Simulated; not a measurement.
# Cs3BaIr: what a guessed cell relaxes into, part 2 of 3

Where does this trial cell of Cs3BaIr go when cell and atoms are let free?

DFT PBE, scalar-relativistic, plane waves, PAW.

## (4) Relaxation on the finer mesh

The end of the coarse run is made exact in the group found at a tolerance of 0.06 Å and reduced to its primitive cell.

The input, input.yaml:

```yaml
crystal:
  lattice:
    - [6.5920458502, 0.0, 0.0]
    - [0.0, 6.5920458502, 0.0]
    - [0.0, 0.0, 6.5920458502]
  atoms:
    - { symbol: Cs, position: [0.5, 0.0, 0.0] }
    - { symbol: Cs, position: [0.0, 0.5, 0.0] }
    - { symbol: Cs, position: [0.0, 0.0, 0.5] }
    - { symbol: Ba, position: [0.5, 0.5, 0.5] }
    - { symbol: Ir, position: [0.0, 0.0, 0.0] }
basis:
  ecutwfc: 420
kpoints:
  mp_grid: { grid: [6, 6, 6] }
hamiltonian:
  xc: pbe
scf:
  occupations: { method: gaussian, width: 0.1 }
output:
  forces: true
  stress: true
  eigenvalues: true
  write_density: true
  write_potential: true
  elf: true
  volumetric_format: npy
relax:
  adjacent_minimum: "off"
  f_tol: 0.01
  max_steps: 80
  cell: { stress_tol: 0.05 }
```

Command:

```sh
$ dft run input.yaml --threads 1 --pin off --max-ram 2048MiB --backend cpu --events-out ev --progress --plain --runs-dir out
```

Output:

```text
Warning: RAYON_NUM_THREADS=1 ignored (pool sized by the plan → 1); use --threads N
[... 10 set-up lines as earlier in the session ...]
Crystal: 5 atoms, lattice volume = 286.458 Å³
Basis set: ecut = 420 eV, 5575 PW (Γ), exchange–correlation on 90×90×90 points (8 copies of the dense FFT grid, shifted against one another)
Bands: 33, of which v1, the nominal top of the filled ones, is band 27 counted from 1 (26 counted from 0)
[... 1 set-up line as earlier in the session ...]
Space group: Pm-3m (ITA 221), of the structure as read, at distance tolerance 6.6e-5 Å
k-points: 20 of 216
[... 10 set-up lines as earlier in the session ...]
SCF iter   1: F=—  HF=-34893.487498 eV  |F-HF|=—  |Δ(HF+E_count)|=         —  Δρ=2.06e-2  dr2=4.16e0  ethr=1.77e-3  ⟨swp⟩=8.3  Hψ=3176  notcnv=0
preconditioner: auto → Kerker (q_TF=auto, 2.066 Å⁻¹)  [metal: Δε(μ)=0.030 eV  Ē_g=6.133 eV  σ=0.100 eV  W_gap=0.17  n_scr=32 (ndim 8)  ℏωp=12.4 eV  f_vac=0.000  D(μ)=9.84/eV (n_scr^D=80)]
SCF iter   2: F=—  HF=-34893.360076 eV  |F-HF|=—  |Δ(HF+E_count)|=   1.27e-1  Δρ=8.98e-3  dr2=8.54e-1  ethr=1.77e-3  ⟨swp⟩=1.1  Hψ=821  notcnv=0
SCF iter   3: F=—  HF=-34893.330335 eV  |F-HF|=—  |Δ(HF+E_count)|=   2.97e-2  Δρ=2.18e-3  dr2=5.22e-3  ethr=1.58e-3  ⟨swp⟩=1.0  Hψ=660  notcnv=0
SCF iter   4: F=—  HF=-34893.331675 eV  |F-HF|=—  |Δ(HF+E_count)|=   1.34e-3  Δρ=4.83e-4  dr2=3.30e-4  ethr=9.67e-6  ⟨swp⟩=2.4  Hψ=1065  notcnv=0
SCF iter   5: F=—  HF=-34893.331658 eV  |F-HF|=—  |Δ(HF+E_count)|=   1.70e-5  Δρ=9.32e-5  dr2=5.05e-5  ethr=6.11e-7  ⟨swp⟩=1.9  Hψ=867  notcnv=0
SCF iter   6: F=—  HF=-34893.331587 eV  |F-HF|=—  |Δ(HF+E_count)|=   7.10e-5  Δρ=3.01e-5  dr2=3.52e-6  ethr=9.36e-8  ⟨swp⟩=2.2  Hψ=1001  notcnv=0
SCF iter   7: F=—  HF=-34893.331588 eV  |F-HF|=—  |Δ(HF+E_count)|=   1.23e-6  Δρ=7.09e-6  dr2=2.68e-7  ethr=6.52e-9  ⟨swp⟩=2.5  Hψ=1129  notcnv=0
SCF iter   8: F=-34893.331589 eV  HF=-34893.331589 eV  |F-HF|=6.21e-8  |Δ(HF+E_count)|=   6.88e-8  Δρ=3.41e-6  dr2=9.83e-8  ethr=1.85e-10  ⟨swp⟩=11.4  Hψ=5314  notcnv=0
SCF 1 converged in 8 iterations: F = -34893.331589 eV  dr2 = 9.83e-8
relax step   1: F+E_penalty+E_count = -34893.33158851 eV  Δ(F+E_penalty+E_count) = +0.000e0 eV  max|allowed force component| = 5.359e-29 eV/Å  Δτ_max = 0.0000 Å  P = +0.407 GPa  Ω = 286.458 Å³  (8 SCF iters, dr2 threshold 1.00e-7 eV, accepted)
Crystal: 5 atoms, lattice volume = 289.963 Å³
Basis set: ecut = 420 eV, 5695 PW (Γ), exchange–correlation on 90×90×90 points (8 copies of the dense FFT grid, shifted against one another)
[... 2 set-up lines as earlier in the session ...]
iter 1 solved again at ethr=2.83e-5 eV; its pass at ethr=3.10e-3 eV (dr2=1.53e-2 eV) is discarded
SCF iter   1: F=—  HF=-34893.340329 eV  |F-HF|=—  |Δ(HF+E_count)|=         —  Δρ=1.46e-3  dr2=1.98e-2  ethr=2.83e-5  ⟨swp⟩=3.0  Hψ=3200  notcnv=0
eigensolver tolerance schedule calibrated: the retry pair's looser diagonalisation under-reported the residual by θ = 0.23 (0.11/decade); ethr = c·dr2/N_el runs at the constant in force after the calibration composes with the one it found (an armed cap, an earlier calibration), c = 7.9e-2
preconditioner: auto → Kerker (q_TF=auto, 2.062 Å⁻¹)  [metal: Δε(μ)=0.007 eV  Ē_g=6.267 eV  σ=0.100 eV  W_gap=0.04  n_scr=32 (ndim 8)  ℏωp=12.3 eV  f_vac=0.000  D(μ)=9.05/eV (n_scr^D=80)]
SCF iter   2: F=—  HF=-34893.339672 eV  |F-HF|=—  |Δ(HF+E_count)|=   6.57e-4  Δρ=4.66e-4  dr2=1.89e-3  ethr=2.83e-5  ⟨swp⟩=1.0  Hψ=660  notcnv=0
SCF iter   3: F=—  HF=-34893.339593 eV  |F-HF|=—  |Δ(HF+E_count)|=   7.82e-5  Δρ=1.52e-4  dr2=4.76e-5  ethr=2.76e-6  ⟨swp⟩=1.1  Hψ=663  notcnv=0
SCF iter   4: F=—  HF=-34893.339515 eV  |F-HF|=—  |Δ(HF+E_count)|=   7.89e-5  Δρ=1.82e-5  dr2=1.42e-6  ethr=6.93e-8  ⟨swp⟩=2.0  Hψ=1167  notcnv=0
SCF iter   5: F=—  HF=-34893.339515 eV  |F-HF|=—  |Δ(HF+E_count)|=   1.17e-7  Δρ=9.99e-6  dr2=7.66e-7  ethr=2.07e-9  ⟨swp⟩=2.0  Hψ=946  notcnv=0
SCF iter   6: F=-34893.339514 eV  HF=-34893.339515 eV  |F-HF|=2.29e-7  |Δ(HF+E_count)|=   7.89e-9  Δρ=5.57e-6  dr2=2.75e-7  ethr=6.02e-10  ⟨swp⟩=7.8  Hψ=4864  notcnv=0
SCF 2 converged in 6 iterations: F = -34893.339514 eV  dr2 = 2.75e-7
relax step   2: F+E_penalty+E_count = -34893.33951440 eV  Δ(F+E_penalty+E_count) = -7.926e-3 eV  max|allowed force component| = 2.104e-30 eV/Å  Δτ_max = 0.0000 Å  P = +0.325 GPa  Ω = 289.963 Å³  energy of the carried Pulay correction = -7.305e-5 eV  (6 SCF iters, dr2 threshold 4.13e-7 eV, accepted)
Crystal: 5 atoms, lattice volume = 304.871 Å³
Basis set: ecut = 420 eV, 6031 PW (Γ), exchange–correlation on 90×90×90 points (8 copies of the dense FFT grid, shifted against one another)
iter 1 solved again at ethr=6.50e-4 eV; its pass at ethr=3.10e-3 eV (dr2=3.51e-1 eV) is discarded
SCF iter   1: F=—  HF=-34893.368000 eV  |F-HF|=—  |Δ(HF+E_count)|=         —  Δρ=6.02e-3  dr2=3.63e-1  ethr=6.50e-4  ⟨swp⟩=1.1  Hψ=3165  notcnv=0
preconditioner: auto → Kerker (q_TF=auto, 2.045 Å⁻¹)  [metal: Δε(μ)=0.049 eV  Ē_g=6.175 eV  σ=0.100 eV  W_gap=0.26  n_scr=32 (ndim 8)  ℏωp=12.0 eV  f_vac=0.000  D(μ)=8.42/eV (n_scr^D=56)]
SCF iter   2: F=—  HF=-34893.356253 eV  |F-HF|=—  |Δ(HF+E_count)|=   1.17e-2  Δρ=1.92e-3  dr2=3.13e-2  ethr=6.50e-4  ⟨swp⟩=1.1  Hψ=662  notcnv=0
SCF iter   3: F=—  HF=-34893.354984 eV  |F-HF|=—  |Δ(HF+E_count)|=   1.27e-3  Δρ=6.33e-4  dr2=5.18e-4  ethr=5.80e-5  ⟨swp⟩=1.8  Hψ=676  notcnv=0
SCF iter   4: F=—  HF=-34893.355006 eV  |F-HF|=—  |Δ(HF+E_count)|=   2.16e-5  Δρ=1.22e-4  dr2=8.98e-5  ethr=9.59e-7  ⟨swp⟩=2.1  Hψ=1175  notcnv=0
SCF iter   5: F=—  HF=-34893.354932 eV  |F-HF|=—  |Δ(HF+E_count)|=   7.35e-5  Δρ=2.69e-5  dr2=5.49e-6  ethr=1.66e-7  ⟨swp⟩=1.6  Hψ=677  notcnv=0
SCF iter   6: F=—  HF=-34893.354932 eV  |F-HF|=—  |Δ(HF+E_count)|=   8.29e-8  Δρ=5.51e-6  dr2=3.05e-7  ethr=1.02e-8  ⟨swp⟩=1.9  Hψ=949  notcnv=0
SCF iter   7: F=-34893.354932 eV  HF=-34893.354932 eV  |F-HF|=3.53e-8  |Δ(HF+E_count)|=   2.87e-8  Δρ=2.83e-6  dr2=7.65e-8  ethr=4.90e-10  ⟨swp⟩=11.6  Hψ=5681  notcnv=0
SCF 3 converged in 7 iterations: F = -34893.354932 eV  dr2 = 7.65e-8
relax step   3: F+E_penalty+E_count = -34893.35493201 eV  Δ(F+E_penalty+E_count) = -1.542e-2 eV  max|allowed force component| = 2.932e-30 eV/Å  Δτ_max = 0.0000 Å  P = +0.024 GPa  Ω = 304.871 Å³  energy of the carried Pulay correction = -3.741e-4 eV  (7 SCF iters, dr2 threshold 2.64e-7 eV, accepted)
[... 1 set-up line as earlier in the session ...]
iter 1 solved again at ethr=3.31e-5 eV; its pass at ethr=3.10e-3 eV (dr2=1.79e-2 eV) is discarded
SCF iter   1: F=—  HF=-34893.354449 eV  |F-HF|=—  |Δ(HF+E_count)|=         —  Δρ=1.04e-4  dr2=4.04e-6  ethr=3.31e-5  ⟨swp⟩=2.5  Hψ=4555  notcnv=0
eigensolver tolerance schedule: the retry pair's looser diagonalisation over-reported the residual by 4420.19 of it (diagonalisation noise at an unbounded share of the residual, at the tolerance the schedule requests for it); recorded, not acted on — ethr = c·dr2/N_el stays at c = 1.0e-1
preconditioner: auto → Kerker (q_TF=auto, 2.045 Å⁻¹)  [metal: Δε(μ)=0.010 eV  Ē_g=6.205 eV  σ=0.100 eV  W_gap=0.06  n_scr=32 (ndim 8)  ℏωp=12.0 eV  f_vac=0.000  D(μ)=9.47/eV (n_scr^D=80)]
SCF iter   2: F=—  HF=-34893.355005 eV  |F-HF|=—  |Δ(HF+E_count)|=   5.56e-4  Δρ=5.18e-5  dr2=4.02e-7  ethr=7.48e-9  ⟨swp⟩=3.0  Hψ=1451  notcnv=0
SCF iter   3: F=—  HF=-34893.355188 eV  |F-HF|=—  |Δ(HF+E_count)|=   1.83e-4  Δρ=1.87e-5  dr2=1.38e-7  ethr=7.45e-10  ⟨swp⟩=2.1  Hψ=1192  notcnv=0
SCF iter   4: F=—  HF=-34893.355215 eV  |F-HF|=—  |Δ(HF+E_count)|=   2.70e-5  Δρ=9.06e-7  dr2=3.94e-9  ethr=2.55e-10  ⟨swp⟩=1.1  Hψ=663  notcnv=0
SCF iter   5: F=—  HF=-34893.355215 eV  |F-HF|=—  |Δ(HF+E_count)|=   2.26e-9  Δρ=6.72e-7  dr2=2.60e-9  ethr=7.29e-12  ⟨swp⟩=2.0  Hψ=1210  notcnv=0
SCF iter   6: F=—  HF=-34893.355215 eV  |F-HF|=—  |Δ(HF+E_count)|=  2.62e-10  Δρ=1.54e-7  dr2=1.53e-10  ethr=4.82e-12  ⟨swp⟩=1.6  Hψ=706  notcnv=0
SCF iter   7: F=—  HF=-34893.355215 eV  |F-HF|=—  |Δ(HF+E_count)|=  8.73e-11  Δρ=1.01e-7  dr2=1.01e-10  ethr=1.00e-12  ⟨swp⟩=7.6  Hψ=3683  notcnv=0
SCF iter   8: F=-34893.355215 eV  HF=-34893.355215 eV  |F-HF|=1.46e-11  |Δ(HF+E_count)|=  2.18e-11  Δρ=3.89e-8  dr2=1.87e-11  ethr=1.00e-12  ⟨swp⟩=4.9  Hψ=3106  notcnv=0
SCF 4 converged in 8 iterations: F = -34893.355215 eV  dr2 = 1.87e-11
relax step   4: F+E_penalty+E_count = -34893.35521463 eV  Δ(F+E_penalty+E_count) = -2.826e-4 eV  max|allowed force component| = 3.984e-30 eV/Å  Δτ_max = 0.0000 Å  P = +0.023 GPa  Ω = 304.871 Å³  stress off target by 2.32e-2 GPa  SCF on the basis re-selected at this cell (its energy is not comparable with the rows above)  (8 SCF iters)
basis re-selected at this cell: Δ(F+E_penalty+E_count) = -2.826e-4 eV, ΔP = -0.001 GPa vs the last step (what re-selecting the basis moved, of the pressure what is left beyond the Pulay correction that the steps carried, after the strain that the cell walked since its last selection, with what the two solves' SCF thresholds leave and, on support functions, any second-order correction that the steps lacked; it is no measure of the basis error at this ecutwfc). This SCF's stress stands 2.32e-2 GPa from its target on what of the cell is left free (relax.cell.stress_tol is 5.00e-2 GPa) and its largest allowed force component is 3.98e-30 eV/Å (relax.f_tol is 1.00e-2 eV/Å): within both
SCF converged after 8 iterations
Free energy (F): -34893.355215 eV
Harris-Foulkes:  -34893.355215 eV  (|F-HF|=1.46e-11)
Internal energy: -34893.307843 eV  (E = F + TS)
E sigma→0 (E₀):  -34893.331529 eV
Entropy (-TS):   -0.047372 eV (-9.474 meV/atom)
Fermi energy:    5.106973 eV
--- Per-component energies (eV) ---
  E_band       = -648.216587
  E_kinetic    = 1216.081689
  E_local      = -4624.256715  (includes V_loc(G=0)·N_el)
  E_nonlocal   = 225.379325
  E_hartree    = 1836.967318
  E_xc         = -953.155287
  E_vxc        = -807.281728  (∫ρ·V_xc dr)
  E_paw        = -29650.832785  (= ΣΔE_a)
  E_vpaw       = -332.073536  (= ΣTr[D̂ρ^β])
  E_aug_tail   = 0.000057  (compensation charges beyond the density's cutoff)
  E_ewald      = -2943.491445
  E_smearing   = -0.047372  (= −TS)
  E_closure    = 0.000000  (closes the sum)
  Σ components = -34893.355215   (vs F -34893.355215, Δ=0.00e0)
--- Forces (eV/Å), atoms counted from 1 ---
  atom   1  Cs    -0.00000000    -0.00000000     0.00000000
  atom   2  Cs     0.00000000    -0.00000000     0.00000000
  atom   3  Cs     0.00000000     0.00000000    -0.00000000
  atom   4  Ba     0.00000000     0.00000000     0.00000000
  atom   5  Ir     0.00000000     0.00000000     0.00000000
  max |Σ_I F_I| component: 6.38e-30 eV/Å
--- Stress (GPa, compression-positive) ---
        0.023154       0.000000       0.000000
       -0.000000       0.023154       0.000000
        0.000000       0.000000       0.023154
  P = ⅓ Tr σ = 0.0232 GPa (0.232 kbar)
--- Band table (eV; the first three rows and the last of 20) ---
  k-point 0: bands = ["-84.7271", "-41.6638", "-41.6638", "-41.6638", "-25.1798", "-17.2904", "-17.2475", "-17.2475", "-10.3053", "-10.3053", "-10.3053", "-4.3681", "-4.3681", "-4.3681", "-4.2075", "-4.2075", "-4.2075", "-3.9335", "-3.9335", "-3.9335", "2.6454", "3.8691", "4.3336", "4.3336", "4.3336", "4.4557", "4.4557", "4.8873", "4.8873", "5.8505", "5.8505", "5.8505", "7.5433"]
  k-point 1: bands = ["-84.7271", "-41.6638", "-41.6638", "-41.6638", "-25.1798", "-17.2877", "-17.2497", "-17.2475", "-10.3055", "-10.3052", "-10.3052", "-4.3587", "-4.3564", "-4.3564", "-4.2134", "-4.2134", "-4.2107", "-3.9785", "-3.9429", "-3.9429", "2.7961", "3.9552", "4.3478", "4.3859", "4.3859", "4.4624", "4.5489", "4.9560", "4.9745", "5.8366", "5.8843", "5.8843", "7.1523"]
  k-point 2: bands = ["-84.7271", "-41.6638", "-41.6638", "-41.6638", "-25.1798", "-17.2811", "-17.2553", "-17.2474", "-10.3058", "-10.3050", "-10.3050", "-4.3282", "-4.3272", "-4.3272", "-4.2307", "-4.2307", "-4.2172", "-4.0783", "-3.9620", "-3.9620", "3.1437", "4.0561", "4.3774", "4.4718", "4.4997", "4.4997", "4.8915", "5.1074", "5.1795", "5.8072", "5.9549", "5.9549", "6.4974"]
  k-point 19: bands = ["-84.7271", "-41.6638", "-41.6638", "-41.6638", "-25.1797", "-17.2594", "-17.2594", "-17.2594", "-10.3075", "-10.3075", "-10.3075", "-4.4920", "-4.4119", "-4.4119", "-4.4119", "-4.0882", "-4.0882", "-4.0882", "-3.9426", "-3.9426", "4.5360", "4.7448", "4.7448", "4.7448", "5.0393", "5.0393", "5.0393", "5.0951", "5.1460", "5.1460", "6.2389", "6.2389", "6.5673"]
--- Relaxed structure (3 steps of the walk, 3 accepted, 1 SCFs on fresh bases) ---
  F+E_penalty+E_count = -34893.35521463 eV   max|allowed force component| = 3.984e-30 eV/Å   (the final SCF, on the basis selected at the relaxed cell)
  cell:  # Å, volume = 304.8706 Å³
    - [6.730363430990446, 1.2919780043597708e-33, 7.703719777548943e-34]
    - [1.2919780043597708e-33, 6.730363430990446, -2.5679065925163143e-34]
    - [7.703719777548943e-34, -2.5679065925163143e-34, 6.730363430990446]
  atoms:
    - { symbol: Cs, position: [0.5, -4.869327842234958e-37, 1.9477311374492448e-36] }
    - { symbol: Cs, position: [6.0866598113489234e-37, 0.5, -7.790924550328424e-36] }
    - { symbol: Cs, position: [-1.3999317550480674e-35, -3.21375637697046e-35, 0.5] }
    - { symbol: Ba, position: [0.5, 0.5, 0.5] }
    - { symbol: Ir, position: [1.5216649513884195e-35, 1.9477311374607604e-36, -7.790924550540995e-36] }
```

Wall time 60 s (1 thread of Intel Xeon Platinum 8259CL at 2.50GHz (Skylake/Cascade Lake), shared host); peak memory 0.66 GiB.

Relaxation path:

```csv
step,energy from step 1 (eV/cell),largest force component (eV/Å),pressure (GPa),volume (Å³)
1,0.0000,0.0000,0.41,286.46
2,-0.0079,0.0000,0.33,289.96
3,-0.0233,0.0000,0.02,304.87
4,-0.0236,0.0000,0.02,304.87
```

Step 1 is the start. Step 4 repeats the geometry before it on a plane-wave basis chosen anew for that cell, so its energy need not be comparable with the rows above.

|  | before | after | change |
| --- | --- | --- | --- |
| a (Å) | 6.592 | 6.730 | +2.1 % |
| b (Å) | 6.592 | 6.730 | +2.1 % |
| c (Å) | 6.592 | 6.730 | +2.1 % |
| volume (Å³/atom) | 57.29 | 60.97 | +6.4 % |
| shortest distance (Å) | 3.296 | 3.365 | +2.1 % |
| space group (0.01 Å) | Pm-3m | Pm-3m | same |

Forces and stress were held to the start's 48 operations: a distortion of lower symmetry was not tested.

Density in a lattice plane of the grid's cell (edges 6.73 and 6.73 Å, at 0.000 of the third edge), which holds Cs and Ir.

Ten even steps from ' ' (-0.06 e/Å³) to '@' (9.01 e/Å³):
```
@@##==..          ....      ....          ..==##
==--..              ..........              ..--
                                                
                                                
                                                
                                                
                                                
......                                      ....
    ....                                  ....  
    ....                                  ....  
    ....                                  ....  
......                                      ....
                                                
                                                
                                                
                                                
                                                
==--..              ..........              ..--
@@##==..          ....      ....          ..==##
@@@@**::          ....      ....          ::**@@
```
Columns run along the first of these edges and rows up along the second, over one cell in 24 and 20 even steps from the bottom left corner. Atoms in the plane (fractional): Cs at (0.50, 0.00), Cs at (1.00, 0.50), Ir at (0.00, 1.00).

ELF in the same plane.

Values, 12 rows by 12 columns:
```
0.65 0.53 0.33 0.15 0.63 0.86 0.61 0.86 0.63 0.15 0.33 0.53
0.32 0.33 0.35 0.13 0.25 0.77 0.86 0.77 0.25 0.13 0.35 0.33
0.16 0.15 0.13 0.08 0.04 0.15 0.26 0.15 0.04 0.08 0.13 0.15
0.75 0.63 0.25 0.04 0.03 0.04 0.04 0.04 0.03 0.04 0.25 0.63
0.61 0.86 0.77 0.15 0.04 0.16 0.23 0.16 0.04 0.15 0.77 0.86
0.04 0.61 0.86 0.26 0.04 0.23 0.39 0.23 0.04 0.26 0.86 0.61
0.61 0.86 0.77 0.15 0.04 0.16 0.23 0.16 0.04 0.15 0.77 0.86
0.75 0.63 0.25 0.04 0.03 0.04 0.04 0.04 0.03 0.04 0.25 0.63
0.16 0.15 0.13 0.08 0.04 0.15 0.26 0.15 0.04 0.08 0.13 0.15
0.32 0.33 0.35 0.13 0.25 0.77 0.86 0.77 0.25 0.13 0.35 0.33
0.65 0.53 0.33 0.15 0.63 0.86 0.61 0.86 0.63 0.15 0.33 0.53
0.30 0.65 0.32 0.16 0.75 0.61 0.04 0.61 0.75 0.16 0.32 0.65
```
Columns run along the first of these edges and rows up along the second, over one cell in 12 and 12 even steps from the bottom left corner. Atoms in the plane (fractional): Cs at (0.50, 0.00), Cs at (1.00, 0.50), Ir at (0.00, 1.00).

Both are smooth fields of the valence electrons: close to the nuclei they are not physical.

## (5) Relaxation repeated from the relaxed cell

Edit input.yaml of step 4 so:

```diff
@@ -2,5 +2,5 @@
   lattice:
-    - [6.5920458502, 0.0, 0.0]
-    - [0.0, 6.5920458502, 0.0]
-    - [0.0, 0.0, 6.5920458502]
+    - [6.730363431, 0.0, 0.0]
+    - [0.0, 6.730363431, 0.0]
+    - [0.0, 0.0, 6.730363431]
   atoms:
```

Command:

```sh
$ dft run input.yaml --threads 1 --pin off --max-ram 2048MiB --backend cpu --events-out ev --progress --plain --runs-dir out
```

Output (excerpt; [...] marks lines left out):

```text
Warning: RAYON_NUM_THREADS=1 ignored (pool sized by the plan → 1); use --threads N
[...]
[... 5 set-up lines as earlier in the session ...]
[...]
Crystal: 5 atoms, lattice volume = 304.871 Å³
[...]
  F+E_penalty+E_count = -34893.35521463 eV   max|allowed force component| = 5.404e-30 eV/Å   (the final SCF, on the basis selected at the relaxed cell)
  cell:  # Å, volume = 304.8706 Å³
    - [6.730363431, 0.0, 0.0]
    - [0.0, 6.730363431, 0.0]
    - [0.0, 0.0, 6.730363431]
  atoms:
    - { symbol: Cs, position: [0.5, 0.0, 0.0] }
    - { symbol: Cs, position: [0.0, 0.5, 0.0] }
    - { symbol: Cs, position: [0.0, 0.0, 0.5] }
    - { symbol: Ba, position: [0.5, 0.5, 0.5] }
    - { symbol: Ir, position: [0.0, 0.0, 0.0] }
```

Run time: 30 s. Hardware: 1 thread of Intel Xeon Platinum 8259CL at 2.50GHz (Skylake/Cascade Lake), shared host; peak memory 0.62 GiB.

The steps of the relaxation:

| step | energy from step 1 (eV/cell) | largest force component (eV/Å) | pressure (GPa) | volume (Å³) |
| --- | --- | --- | --- | --- |
| 1 | 0.0000 | 0.0000 | 0.02 | 304.87 |
| 2 | 0.0000 | 0.0000 | 0.02 | 304.87 |

Step 1 is the start. Step 2 repeats the geometry before it on a plane-wave basis chosen anew for that cell, so its energy need not be comparable with the rows above.

|  | before | after | change |
| --- | --- | --- | --- |
| a (Å) | 6.730 | 6.730 | 0.0 % |
| b (Å) | 6.730 | 6.730 | 0.0 % |
| c (Å) | 6.730 | 6.730 | 0.0 % |
| volume (Å³/atom) | 60.97 | 60.97 | 0.0 % |
| shortest distance (Å) | 3.365 | 3.365 | 0.0 % |
| space group (0.01 Å) | Pm-3m | Pm-3m | same |

Forces and stress were held to the start's 48 operations: a distortion of lower symmetry was not tested.

Density in a lattice plane of the grid's cell (edges 6.73 and 6.73 Å, at 0.000 of the third edge), which holds Cs and Ir.

Values in e/Å³, 12 rows by 12 columns:
```
 5.44  2.22  0.32  0.11  0.33  1.06  1.01  1.06  0.33  0.11  0.32  2.22
 0.53  0.32  0.13  0.06  0.10  0.32  0.52  0.32  0.10  0.06  0.13  0.32
 0.15  0.11  0.06  0.03  0.03  0.05  0.07  0.05  0.03  0.03  0.06  0.11
 0.52  0.33  0.10  0.03  0.01  0.01  0.02  0.01  0.01  0.03  0.10  0.33
 0.99  1.06  0.32  0.05  0.01  0.01  0.01  0.01  0.01  0.05  0.32  1.06
-0.06  1.01  0.52  0.07  0.02  0.01  0.01  0.01  0.02  0.07  0.52  1.01
 0.99  1.06  0.32  0.05  0.01  0.01  0.01  0.01  0.01  0.05  0.32  1.06
 0.52  0.33  0.10  0.03  0.01  0.01  0.02  0.01  0.01  0.03  0.10  0.33
 0.15  0.11  0.06  0.03  0.03  0.05  0.07  0.05  0.03  0.03  0.06  0.11
 0.53  0.32  0.13  0.06  0.10  0.32  0.52  0.32  0.10  0.06  0.13  0.32
 5.44  2.22  0.32  0.11  0.33  1.06  1.01  1.06  0.33  0.11  0.32  2.22
 9.01  5.44  0.53  0.15  0.52  0.99 -0.06  0.99  0.52  0.15  0.53  5.44
```
Columns run along the first of these edges and rows up along the second, over one cell in 12 and 12 even steps from the bottom left corner. Atoms in the plane (fractional): Cs at (0.50, 0.00), Cs at (0.00, 0.50), Ir at (0.00, 0.00).

ELF in the same plane.

Values, 12 rows by 12 columns:
```
0.65 0.53 0.33 0.15 0.63 0.86 0.61 0.86 0.63 0.15 0.33 0.53
0.32 0.33 0.35 0.13 0.25 0.77 0.86 0.77 0.25 0.13 0.35 0.33
0.16 0.15 0.13 0.08 0.04 0.15 0.26 0.15 0.04 0.08 0.13 0.15
0.75 0.63 0.25 0.04 0.03 0.04 0.04 0.04 0.03 0.04 0.25 0.63
0.61 0.86 0.77 0.15 0.04 0.16 0.23 0.16 0.04 0.15 0.77 0.86
0.04 0.61 0.86 0.26 0.04 0.23 0.39 0.23 0.04 0.26 0.86 0.61
0.61 0.86 0.77 0.15 0.04 0.16 0.23 0.16 0.04 0.15 0.77 0.86
0.75 0.63 0.25 0.04 0.03 0.04 0.04 0.04 0.03 0.04 0.25 0.63
0.16 0.15 0.13 0.08 0.04 0.15 0.26 0.15 0.04 0.08 0.13 0.15
0.32 0.33 0.35 0.13 0.25 0.77 0.86 0.77 0.25 0.13 0.35 0.33
0.65 0.53 0.33 0.15 0.63 0.86 0.61 0.86 0.63 0.15 0.33 0.53
0.30 0.65 0.32 0.16 0.75 0.61 0.04 0.61 0.75 0.16 0.32 0.65
```
Columns run along the first of these edges and rows up along the second, over one cell in 12 and 12 even steps from the bottom left corner. Atoms in the plane (fractional): Cs at (0.50, 0.00), Cs at (0.00, 0.50), Ir at (0.00, 0.00).

Both are smooth fields of the valence electrons: close to the nuclei they are not physical.

[end of part 2 of 3]
